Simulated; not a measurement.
# C2H3OSb: rigid scan of one bond length in Python

A script is to give a rigid scan of one bond length; the system is C2H3OSb. SMILES: C#C[O][SbH2].

Program: an electronic-structure code through its Python package. Level of theory: MP2/def2-SVP. These are calculated values, not measurements.

### Step 1. The system

Bond lengths: C1–C2 1.232 Å, C2–O3 1.388 Å, O3–Sb4 1.960 Å, C1–H5 1.040 Å, Sb4–H6 1.752 Å, Sb4–H7 1.731 Å. Angles: C1–C2–O3 177.9°, C2–C1–H5 173.6°, C2–O3–Sb4 119.3°, O3–Sb4–H6 94.8°, O3–Sb4–H7 94.2°, H6–Sb4–H7 95.0°.

No structure file is read: the coordinates are typed or built in the script.

### Step 2. The script

scan_c2h3osb.py

```python
"""Potential curve of C2H3OSb along one bond."""

import warnings

import dft as az
import numpy as np

warnings.simplefilter("ignore", az.DeckWarning)

geometry_ang = [
    ("C", (1.9003, 0.0203, 0.3535)),
    ("C", (0.7843, -0.4916, 0.4608)),
    ("O", (-0.4501, -1.1145, 0.5835)),
    ("Sb", (-2.0226, -0.3005, -0.2558)),
    ("H", (2.7877, 0.5447, 0.2185)),
    ("H", (-1.707, 1.3064, 0.3658)),
    ("H", (-1.2313, -0.033, -1.7719)),
]
system = az.Crystal.molecule()
for symbol, xyz in geometry_ang:
    system = system.atom(symbol, xyz)

symbols = [site.symbol for site in system.cartesian_sites]
start = np.array([site.position_ang for site in system.cartesian_sites])
axis = (start[4] - start[0]) / np.linalg.norm(start[4] - start[0])
moving = [4]
lengths, energies = [0.915, 0.956, 0.998, 1.04, 1.081, 1.123, 1.164, 1.227], []
for length in lengths:
    xyz = start.copy()
    xyz[moving] += (length - np.linalg.norm(start[4] - start[0])) * axis
    point = az.Crystal.molecule()
    for symbol, xyz in zip(symbols, xyz):
        point = point.atom(symbol, xyz.tolist())
    calculation = (
        point.calculation()
        .basis(gaussian="def2-SVP")
        .correlation("MP2")
    )
    rep = calculation.run(threads=1).report
    energies.append(rep["free_energy_ev"])
    print(f"r = {length:6.3f} A  E = {energies[-1]:.5f} eV  <S^2> = {abs(rep['mean_field']['state']['spin_squared']):.3f}")

# quartic fit about the minimum
fit = np.polynomial.Polynomial.fit(lengths, np.array(energies) - min(energies), 4).convert()
roots = [r.real for r in fit.deriv().roots() if abs(r.imag) < 1e-9 and fit.deriv(2)(r.real) > 0]
r_e = min(roots, key=lambda r: abs(r - lengths[int(np.argmin(energies))]))
print(f"minimum of the fit at {r_e:.4f} A, force constant {fit.deriv(2)(r_e):.2f} eV/A^2")
```

### Step 3. What the engine is handed

The package turns the script's settings into the engine's input (first run):

```yaml
crystal:
  periodic: [false, false, false]
  atoms:
    - { symbol: C, position_ang: [1.9003, 0.0203, 0.3535] }
    - { symbol: C, position_ang: [0.7843, -0.4916, 0.4608] }
    - { symbol: O, position_ang: [-0.4501, -1.1145, 0.5835] }
    - { symbol: Sb, position_ang: [-2.0226, -0.3005, -0.2558] }
    - { symbol: H, position_ang: [2.68136669468585, 0.4818634152504615, 0.2346764663256821] }
    - { symbol: H, position_ang: [-1.707, 1.3064, 0.3658] }
    - { symbol: H, position_ang: [-1.2313, -0.033, -1.7719] }
basis:
  gaussian:
    orbitals: def2-SVP
correlation:
  method: mp2
```

### Step 4. The run

Run with:

```console
$ python scan_c2h3osb.py
```

The program printed:

```text
r =  0.915 A  E = -10663.98619 eV  <S^2> = 0.000
r =  0.956 A  E = -10664.33224 eV  <S^2> = 0.000
r =  0.998 A  E = -10664.55050 eV  <S^2> = 0.000
r =  1.040 A  E = -10664.65853 eV  <S^2> = 0.000
r =  1.081 A  E = -10664.67925 eV  <S^2> = 0.000
r =  1.123 A  E = -10664.63160 eV  <S^2> = 0.000
r =  1.164 A  E = -10664.53195 eV  <S^2> = 0.000
r =  1.227 A  E = -10664.30194 eV  <S^2> = 0.000
minimum of the fit at 1.0717 A, force constant 41.46 eV/A^2
```

Run time: 8.9 s. Hardware: 1 thread of Arm Neoverse V2, shared host; peak memory 0.21 GiB.

### Step 5. Inputs of later runs

The engine's inputs for some of the other runs:

Run 4, against run 1:

```diff
@@ -8 +8 @@
-    - { symbol: H, position_ang: [2.68136669468585, 0.4818634152504615, 0.2346764663256821] }
+    - { symbol: H, position_ang: [2.788069795052769, 0.5449185266234754, 0.21844374314613046] }
```

Run 5, against run 1:

```diff
@@ -8 +8 @@
-    - { symbol: H, position_ang: [2.68136669468585, 0.4818634152504615, 0.2346764663256821] }
+    - { symbol: H, position_ang: [2.8230684119731184, 0.5656006031538239, 0.21311940994323755] }
```

Run 6, against run 1:

```diff
@@ -8 +8 @@
-    - { symbol: H, position_ang: [2.68136669468585, 0.4818634152504615, 0.2346764663256821] }
+    - { symbol: H, position_ang: [2.8589206536964036, 0.5867871205751566, 0.2076652149549082] }
```

Lines on the test bed's own set-up are left out of the output.

### Step 6. What each run gave

From the records of these 8 runs:

| run | distance (Å) | energy from run 5 (eV) | iterations in all | CPU time (s) |
| --- | --- | --- | --- | --- |
| 1 | 0.92 | 0.6931 | 14 | 1.1 |
| 2 | 0.96 | 0.3470 | 14 | 1.1 |
| 3 | 1.00 | 0.1288 | 13 | 1.1 |
| 4 | 1.04 | 0.0207 | 13 | 1.1 |
| 5 | 1.08 | 0.0000 | 13 | 1.1 |
| 6 | 1.12 | 0.0477 | 13 | 1 |
| 7 | 1.16 | 0.1473 | 11 | 1 |
| 8 | 1.23 | 0.3773 | 11 | 1 |

### Step 7. Summary of results

```
                        quantity     value
bond length at the fit's minimum  1.0717 Å
                   runs compared         8
                 range of energy  0.693 eV
      lowest point, distance (Å)      1.08
```

**Reading.** The curve has its lowest point inside the range, at 1.08. The ends stand 0.693 and 0.377 eV above it. The distance scanned is the script's pair 0, 4. The rest of the molecule is held rigid at a force-field or estimated start geometry, and the basis set is modest; single-reference methods fail as a bond breaks. def2 sets replace the cores of elements past krypton by effective core potentials. The orbitals are restricted, so S² is zero by construction.
